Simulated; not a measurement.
**Ta2Ru: further runs on a relaxed guess**

This session takes a relaxed cell of Ta2Ru and sets out to see whether it has a gap, which orbitals make up the states near it and how charge is shared, tighten the relaxation, test it by its phonons and see how the gap depends on the functional.

Method: DFT PBE, scalar-relativistic, plane waves, PAW, unless a step names another level.

2 further runs of the same task are left out: 2 that didn't finish.

## 1. The starting structure

The structure is tetragonal, space group I4/mmm (No. 139). Conventional cell: a = 3.203 Å, b = 3.203 Å, c = 9.789 Å, α = 90.00°, β = 90.00°, γ = 90.00°. Ta (site symmetry 4mm) is surrounded by 4 Ru at 2.77 Å and 4 Ta at 2.84 Å. Ru (site symmetry 4/mmm) is surrounded by 8 Ta at 2.77 Å.

Coordinates:

```
Ta Ru
1.0
    -1.60133    1.60133    4.89466
     1.60133   -1.60133    4.89466
     1.60133    1.60133   -4.89466
Ta Ru
2 1
Direct
  0.66276 0.66276 0.00000
  0.33724 0.33724 0.00000
  0.00000 0.00000 0.00000
```

It is the end of an earlier relaxation with the same method, from a generated guess; it needn't be the stable form of this composition. At a tolerance of 0.05 Å it has space group I4/mmm (No. 139); it has 16.73 Å³/atom, an uncorrected energy of -0.29 eV/atom over the elements.

## 2. Bands, states and charges

The input, input.yaml:

```yaml
crystal:
  lattice:
    - [-1.6013297963, 1.6013297963, 4.8946605143]
    - [1.6013297963, -1.6013297963, 4.8946605143]
    - [1.6013297963, 1.6013297963, -4.8946605143]
  atoms:
    - { symbol: Ta, position: [0.6627604354, 0.6627604354, 0.0] }
    - { symbol: Ta, position: [0.3372395646, 0.3372395646, 0.0] }
    - { symbol: Ru, position: [0.0, 0.0, 0.0] }
basis:
  ecutwfc: 420
kpoints:
  mp_grid: { grid: [20, 20, 20] }
  band_path:
    path:
      - [[0.0, 0.0, 0.0], [0.0, 0.0, 0.5], [0.25, 0.25, 0.25], [0.0, 0.5, 0.0], [0.0, 0.0, 0.0], [0.5, 0.5, -0.5], [0.27675817, 0.72324183, -0.27675817]]
      - [[-0.27675817, 0.27675817, 0.27675817], [0.0, 0.0, 0.0]]
      - [[0.0, 0.0, 0.5], [-0.05351634, 0.05351634, 0.5]]
      - [[0.5, 0.5, -0.05351634], [0.5, 0.5, -0.5]]
    npoints: 14
hamiltonian:
  xc: pbe
scf:
  occupations: { method: gaussian, width: 0.1 }
  n_extra_bands: 7
output:
  forces: true
  stress: true
  eigenvalues: true
  populations: true
  dos: { projected: true, de: 0.02, nscf_kmesh: { grid: [24, 24, 24] } }
  bader: true
  write_density: true
  write_potential: true
  elf: true
  volumetric_format: npy
```

Started as:

```bash
dft run input.yaml --threads 1 --pin off --max-ram 2560MiB --backend cpu --events-out ev --progress --plain --runs-dir out
```

The log of the run:

```text
Warning: RAYON_NUM_THREADS=1 ignored (pool sized by the plan → 1); use --threads N
basis.fft_grid_basis auto: the FFT boxes are laid along the combinations [[1, -1, 0], [0, 1, 0], [1, 0, 1]] of the cell's own vectors, 4.529, 5.393 and 3.203 Å long. The dense box has 32×40×24 points. Along the cell's own vectors, as sized, it would have 40×40×40, 2.08 times as many. Of the 16 symmetry operations that the crystal satisfies within crystal.symmetry.tolerance (time reversal apart; of a slab, those that keep its plane) the dense box along the cell's own vectors carries 16, and the one as laid loses 14 of those. basis.fft_grid_basis: typed keeps the cell's own vectors: state it where this run's energies or levels are differenced outside the engine with another run's, or held beside a run that keeps those vectors. Those combinations have planes normal to reciprocal vector 3, as the cell's own vectors have. Each planar average written beside output.write_density, output.write_potential has a row for each plane of the box: 24. The volumetric files lie along those combinations, not along the cell's own vectors: a cube or XSF file states them, and fields.json those of NumPy files.
scf.n_extra_bands = 7 over 21 filled bands (N_el = 42.0): the run solves 28 bands
Engine: dft, x86_64-unknown-linux-gnu
Pseudopotentials: kind: paw
Pseudopotential: Ta, paw, valence charge 13, recommended cutoff 420 eV (normal), Ta.paw
Pseudopotential: Ru, paw, valence charge 16, recommended cutoff 420 eV (normal), Ru.paw
Functional definition: PBE
  parameter kappa = 0.804
  parameter beta = 0.06672455060314922
  exchange = pbe_x(kappa = kappa, mu = beta*pi^2/3)
  correlation = pbe_c(beta = beta)
Crystal: 3 atoms, lattice volume = 50.205 Å³
Basis set: ecut = 420 eV, 965 PW (Γ), FFT grids on a1−a2, a2, a1+a3, exchange–correlation on 64×80×48 points (8 copies of the dense FFT grid, shifted against one another)
Bands: 28, of which v1, the nominal top of the filled ones, is band 21 counted from 1 (20 counted from 0)
Symmetry: 16 space group operations
Space group: I4/mmm (ITA 139), of the structure as read, at distance tolerance 3.7e-5 Å
k-points: 641 of 8000
Non-local potential: Ta, projectors of the file, l = 0: 3, l = 1: 2, l = 2: 2, l = 3: 1
Non-local potential: Ru, projectors of the file, l = 0: 3, l = 1: 2, l = 2: 2, l = 3: 1
PAW form: soft (Blöchl's): semilocal exchange-correlation on the pseudo side does not see the compensation charge
PAW one-centre angular grid: Ta, 590 points (default); XC on 64 Gauss nodes
PAW one-centre angular grid: Ru, 590 points (default); XC on 64 Gauss nodes
Initial density: superposition of atomic densities (neutral atoms: chi_scale 0, normalization atom), corrected by the library's trained network
Initial wavefunctions: pseudopotential atomic-orbital guess
Functional: x = pbe(κ = 0.804, μ = 0.2195149727645171), c = pbe(β = 0.06672455060314922)
SCF iter   1: F=—  HF=-25744.092725 eV  |F-HF|=—  |Δ(HF+E_count)|=         —  Δρ=1.27e-2  dr2=2.29e-1  ethr=1.77e-3  ⟨swp⟩=5.1  Hψ=72213  notcnv=0
preconditioner: auto → Kerker (q_TF=auto, 2.648 Å⁻¹)  [metal: Δε(μ)=0.001 eV  Ē_g=5.555 eV  σ=0.100 eV  W_gap=0.01  n_scr=12 (ndim 8)  ℏωp=22.2 eV  f_vac=0.000  D(μ)=3.05/eV (n_scr^D=32)]
SCF iter   2: F=—  HF=-25744.078359 eV  |F-HF|=—  |Δ(HF+E_count)|=   1.44e-2  Δρ=7.21e-3  dr2=8.78e-2  ethr=5.45e-4  ⟨swp⟩=1.0  Hψ=23076  notcnv=0
SCF iter   3: F=—  HF=-25744.066597 eV  |F-HF|=—  |Δ(HF+E_count)|=   1.18e-2  Δρ=1.20e-3  dr2=1.15e-3  ethr=2.09e-4  ⟨swp⟩=1.5  Hψ=18490  notcnv=0
SCF iter   4: F=—  HF=-25744.066241 eV  |F-HF|=—  |Δ(HF+E_count)|=   3.55e-4  Δρ=2.66e-4  dr2=5.92e-5  ethr=2.73e-6  ⟨swp⟩=2.0  Hψ=27491  notcnv=0
SCF iter   5: F=—  HF=-25744.066232 eV  |F-HF|=—  |Δ(HF+E_count)|=   9.73e-6  Δρ=1.17e-4  dr2=1.18e-5  ethr=1.41e-7  ⟨swp⟩=2.0  Hψ=23012  notcnv=0  defer=13
SCF iter   6: F=—  HF=-25744.066231 eV  |F-HF|=—  |Δ(HF+E_count)|=   9.03e-7  Δρ=1.61e-5  dr2=1.39e-7  ethr=2.80e-8  ⟨swp⟩=1.3  Hψ=17098  notcnv=0  defer=19
SCF iter   7: F=-25744.066231 eV  HF=-25744.066231 eV  |F-HF|=4.71e-9  |Δ(HF+E_count)|=   4.30e-8  Δρ=3.71e-6  dr2=7.39e-9  ethr=2.38e-10  ⟨swp⟩=12.5  Hψ=113700  notcnv=0
SCF 1 converged in 7 iterations: F = -25744.066231 eV  dr2 = 7.39e-9
NSCF: frozen V_eff on 130 k-points
NSCF: frozen V_eff on 1063 k-points
SCF converged after 7 iterations
Free energy (F): -25744.066231 eV
Harris-Foulkes:  -25744.066231 eV  (|F-HF|=4.71e-9)
Internal energy: -25744.050925 eV  (E = F + TS)
E sigma→0 (E₀):  -25744.058578 eV
Entropy (-TS):   -0.015306 eV (-5.102 meV/atom)
Fermi energy:    20.467986 eV
--- Per-component energies (eV) ---
  E_band       = -292.156834
  E_kinetic    = 1244.820454
  E_local      = -2552.892932  (includes V_loc(G=0)·N_el)
  E_nonlocal   = 371.507186
  E_hartree    = 869.543016
  E_xc         = -627.479718
  E_vxc        = -647.267794  (∫ρ·V_xc dr)
  E_paw        = -20253.790133  (= ΣΔE_a)
  E_vpaw       = -447.411209  (= ΣTr[D̂ρ^β])
  E_aug_tail   = 0.000117  (compensation charges beyond the density's cutoff)
  E_ewald      = -4795.758914
  E_smearing   = -0.015306  (= −TS)
  E_closure    = -0.000000  (closes the sum)
  Σ components = -25744.066231   (vs F -25744.066231, Δ=0.00e0)
--- Forces (eV/Å), atoms counted from 1 ---
  atom   1  Ta    -0.00000000     0.00000000     0.00022055
  atom   2  Ta     0.00000000    -0.00000000    -0.00022055
  atom   3  Ru    -0.00000000     0.00000000    -0.00000000
  max |Σ_I F_I| component: 8.67e-18 eV/Å
--- Stress (GPa, compression-positive) ---
        0.002025       0.000000       0.000000
        0.000000       0.002025      -0.000000
        0.000000      -0.000000       0.000679
  P = ⅓ Tr σ = 0.0016 GPa (0.016 kbar)
--- Band table (eV; the first three rows and the last of 641) ---
  k-point 0: bands = ["-52.6741", "-47.6878", "-47.5722", "-22.6737", "-22.6458", "-22.6458", "-14.5344", "-14.2146", "-14.2146", "-13.8826", "-13.8065", "-13.8065", "11.8195", "15.8368", "16.0274", "16.3973", "16.9902", "18.2920", "18.2920", "18.4911", "21.3451", "21.3451", "21.9385", "22.1859", "22.2500", "22.2500", "22.7856", "23.9637"]
  k-point 1: bands = ["-52.6737", "-47.6860", "-47.5730", "-22.6736", "-22.6481", "-22.6479", "-14.5324", "-14.2233", "-14.2207", "-13.8744", "-13.8209", "-13.8102", "11.9321", "15.8788", "16.0757", "16.4407", "17.0094", "18.2931", "18.3255", "18.4423", "21.1005", "21.3111", "21.3622", "22.0390", "22.0666", "22.4107", "23.1535", "24.4262"]
  k-point 2: bands = ["-52.6728", "-47.6807", "-47.5753", "-22.6731", "-22.6545", "-22.6538", "-14.5276", "-14.2483", "-14.2352", "-13.8609", "-13.8542", "-13.8210", "12.2601", "16.0044", "16.2153", "16.5513", "17.0640", "18.2771", "18.2864", "18.3791", "20.3522", "20.7005", "21.4346", "21.9319", "21.9496", "22.6469", "23.0967", "24.6377"]
  k-point 640: bands = ["-52.6740", "-47.6833", "-47.5771", "-22.6707", "-22.6461", "-22.6461", "-14.3800", "-14.2152", "-14.2152", "-14.0533", "-13.8044", "-13.8044", "13.7486", "14.1832", "15.0867", "15.0990", "18.1625", "18.1625", "18.6877", "19.1029", "20.1649", "20.1649", "20.4073", "21.6358", "21.8721", "24.6798", "25.3547", "25.3547"]
--- Löwdin populations: 3 sites ---
  site symbol       q [e]
     0     Ta     12.7914
     1     Ta     12.7914
     2     Ru     16.0843
  spilling = 0.007928 (of n_electrons = 42.000000)
--- Bader charges: 3 sites ---
  site symbol  charge [e]  shift [e]
     0     Ta      0.5642     0.0003
     1     Ta      0.5642     0.0003
     2     Ru     -1.1284     0.0006
  estimated error of the sums over rays = 6.1e-4 e
```

Run time: 2 min. Hardware: 1 thread of AMD EPYC 7R43 (Zen 3), shared host; peak memory 1.2 GiB.

By site:

| atom | Löwdin electrons | Bader charge (e) | Bader volume (Å³) |
| --- | --- | --- | --- |
| Ta1 | 12.79 | +0.56 | 15.8 |
| Ta2 | 12.79 | +0.56 | 15.8 |
| Ru3 | 16.08 | -1.13 | 18.7 |

The Löwdin counts miss 0.33 of the 42 electrons, which the atomic orbitals do not span, so they are no charges.

bands.tsv at the labelled points (eV, zero at the Fermi level; the bands nearest the Fermi level):

| point | band 18 | band 19 | band 20 | band 21 | band 22 | band 23 | band 24 | band 25 |
| --- | --- | --- | --- | --- | --- | --- | --- | --- |
| Γ | -2.18 | -2.18 | -1.98 | 0.88 | 0.88 | 1.47 | 1.72 | 1.78 |
| X | -3.00 | -1.65 | -1.46 | -0.32 | 0.08 | 0.84 | 2.55 | 4.25 |
| P | -2.62 | -2.62 | -0.32 | -0.10 | -0.10 | 0.05 | 2.68 | 4.12 |
| N | -2.79 | -1.93 | -0.79 | -0.71 | 0.44 | 0.62 | 1.04 | 1.56 |
| Γ | -2.18 | -2.18 | -1.98 | 0.88 | 0.88 | 1.47 | 1.72 | 1.78 |
| M | -2.31 | -1.78 | -1.36 | -0.30 | -0.30 | -0.06 | 1.17 | 1.40 |
| S | -3.18 | -1.20 | -1.06 | -0.11 | 0.00 | 0.39 | 1.31 | 1.32 |
| S0 | -3.18 | -1.20 | -1.06 | -0.11 | 0.00 | 0.39 | 1.31 | 1.32 |
| Γ | -2.18 | -2.18 | -1.98 | 0.88 | 0.88 | 1.47 | 1.72 | 1.78 |
| X | -3.00 | -1.65 | -1.46 | -0.32 | 0.08 | 0.84 | 2.55 | 4.25 |
| R | -3.01 | -1.84 | -1.76 | -0.60 | 0.07 | 0.90 | 2.37 | 4.17 |
| G | -3.01 | -1.84 | -1.76 | -0.60 | 0.07 | 0.90 | 2.37 | 4.17 |
| M | -2.31 | -1.78 | -1.36 | -0.30 | -0.30 | -0.06 | 1.17 | 1.40 |

Counts of states by energy window (eV from the Fermi level), total and by projection:

```
from  to  total  Ta 6s  Ta 5d  Ru 4d
  -8  -7   0.24   0.15   0.00   0.00
  -7  -6   0.45   0.26   0.04   0.03
  -6  -5   1.88   0.47   0.62   0.56
  -5  -4   3.40   0.29   1.42   1.46
  -4  -3   3.90   0.04   1.38   2.37
  -3  -2   4.06   0.16   1.90   1.87
  -2  -1   2.73   0.17   1.64   0.65
  -1   0   1.25   0.05   0.72   0.34
   0   1   4.18   0.09   2.53   1.25
   1   2   3.17   0.06   2.26   0.69
   2   3   1.78   0.03   1.42   0.24
```

The solved bands begin to run out at 3.5 eV, so nothing above is shown.

A further 24 or so states lie below the table's range.

Axes a, b and c in the maps are those of this run's conventional cell (a, b, c = 3.203, 3.203, 9.789 Å).

Density in a lattice plane of the grid's cell (edges 3.20 and 9.79 Å, at 0.000 of the third edge), which holds Ta and Ru.

Ten even steps from '0' (0.21 e/Å³) to '9' (10.10 e/Å³):
```
64000004
00000000
00000000
00000000
10000000
43000003
34100014
32000002
00000000
00000000
00000000
32000002
34100014
43000003
10000000
00000000
00000000
00000000
64000004
97100017
```
Columns run along the first of these edges and rows up along the second, over one cell in 8 and 20 even steps from the bottom left corner. Atoms in the plane (fractional): Ta at (0.00, 0.66), Ta at (0.00, 0.34), Ru at (0.00, 0.00).

ELF in the same plane.

Values, 12 rows by 6 columns:
```
0.38 0.31 0.33 0.40 0.33 0.31
0.41 0.48 0.46 0.36 0.46 0.48
0.42 0.27 0.44 0.72 0.44 0.27
0.04 0.67 0.18 0.37 0.18 0.67
0.54 0.33 0.23 0.40 0.23 0.33
0.29 0.39 0.42 0.37 0.42 0.39
0.54 0.33 0.23 0.40 0.23 0.33
0.04 0.67 0.18 0.37 0.18 0.67
0.42 0.27 0.44 0.72 0.44 0.27
0.41 0.48 0.46 0.36 0.46 0.48
0.38 0.31 0.33 0.40 0.33 0.31
0.14 0.61 0.20 0.37 0.20 0.61
```
Columns run along the first of these edges and rows up along the second, over one cell in 6 and 12 even steps from the bottom left corner. Atoms in the plane (fractional): Ta at (0.00, 0.66), Ta at (0.00, 0.34), Ru at (0.00, 0.00).

Both are smooth fields of the valence electrons: close to the nuclei they are not physical.

The highest ELF values outside the cores: 0.72 between the atoms, 1.8 Å from Ta.

## 3. Variant: hubbard.sites [{species: Ru, l: d, u_eff: 2.0}], hubbard.double_counting fll, occupations.method tetrahedron_uncorrected, width left out

The input, input.yaml:

```yaml
crystal:
  lattice:
    - [-1.6013297963, 1.6013297963, 4.8946605143]
    - [1.6013297963, -1.6013297963, 4.8946605143]
    - [1.6013297963, 1.6013297963, -4.8946605143]
  atoms:
    - { symbol: Ta, position: [0.6627604354, 0.6627604354, 0.0] }
    - { symbol: Ta, position: [0.3372395646, 0.3372395646, 0.0] }
    - { symbol: Ru, position: [0.0, 0.0, 0.0] }
basis:
  ecutwfc: 420
kpoints:
  mp_grid: { grid: [20, 20, 20] }
hamiltonian:
  xc: pbe
  hubbard: { sites: [{ species: Ru, l: d, u_eff: 2.0 }], double_counting: fll }
scf:
  occupations: { method: tetrahedron_uncorrected }
output:
  forces: true
  eigenvalues: true
  stress: true
```

Started as:

```bash
dft run input.yaml --threads 1 --pin off --max-ram 2560MiB --backend cpu --events-out ev --progress --plain --runs-dir out
```

The log of the run, shortened:

```text
Warning: RAYON_NUM_THREADS=1 ignored (pool sized by the plan → 1); use --threads N
[...]
Ta: projections on atomic orbitals take those of the free atom [Kr 4d10 4f14] 5s2 5p6 5d3 6s2, of charge +0.00 (hamiltonian.pseudopotentials.projection_atoms); the dataset's partial waves leave at most 6.0e-5 of an orbital's norm unspanned inside its sphere
[...]
--- Forces (eV/Å), atoms counted from 1 ---
  atom   1  Ta    -0.00000000     0.00000000     0.04900207
  atom   2  Ta     0.00000000     0.00000000    -0.04900207
  atom   3  Ru    -0.00000000     0.00000000     0.00000000
[...]
--- Stress (GPa, compression-positive) ---
       -0.263892       0.000000       0.000000
        0.000000      -0.263892      -0.000000
        0.000000      -0.000000       0.630058
  P = ⅓ Tr σ = 0.0341 GPa (0.341 kbar)
--- Band table (eV; the first three rows and the last of 641) ---
[... band rows left out ...]
[...]
Occupation matrices written to <dir>
```

It took 59 s on 1 thread of AMD EPYC 7R43 (Zen 3), shared host; peak memory 1.5 GiB.

| run | ending | energy change | pressure (GPa) | gap (eV) | force (eV/Å) | cycles | time |
| --- | --- | --- | --- | --- | --- | --- | --- |
| step 2 | converged | 0 | 0.0 | 0.00 | 0.00 | 7 | 2 min |
| variant | converged | +636.6 meV/atom (σ→0) (U changed: no physical gain or loss) | 0.0 | 0.00 | 0.05 | 10 | 59 s |

Changing the Hubbard U and smearing moves the energy by +636.6 meV/atom (σ→0 values), and the largest force goes from 0.00 to 0.05 eV/Å. The U term adds an energy of its own, so the shift says nothing about which run is better.

(Part 1 of 4 ends here.)
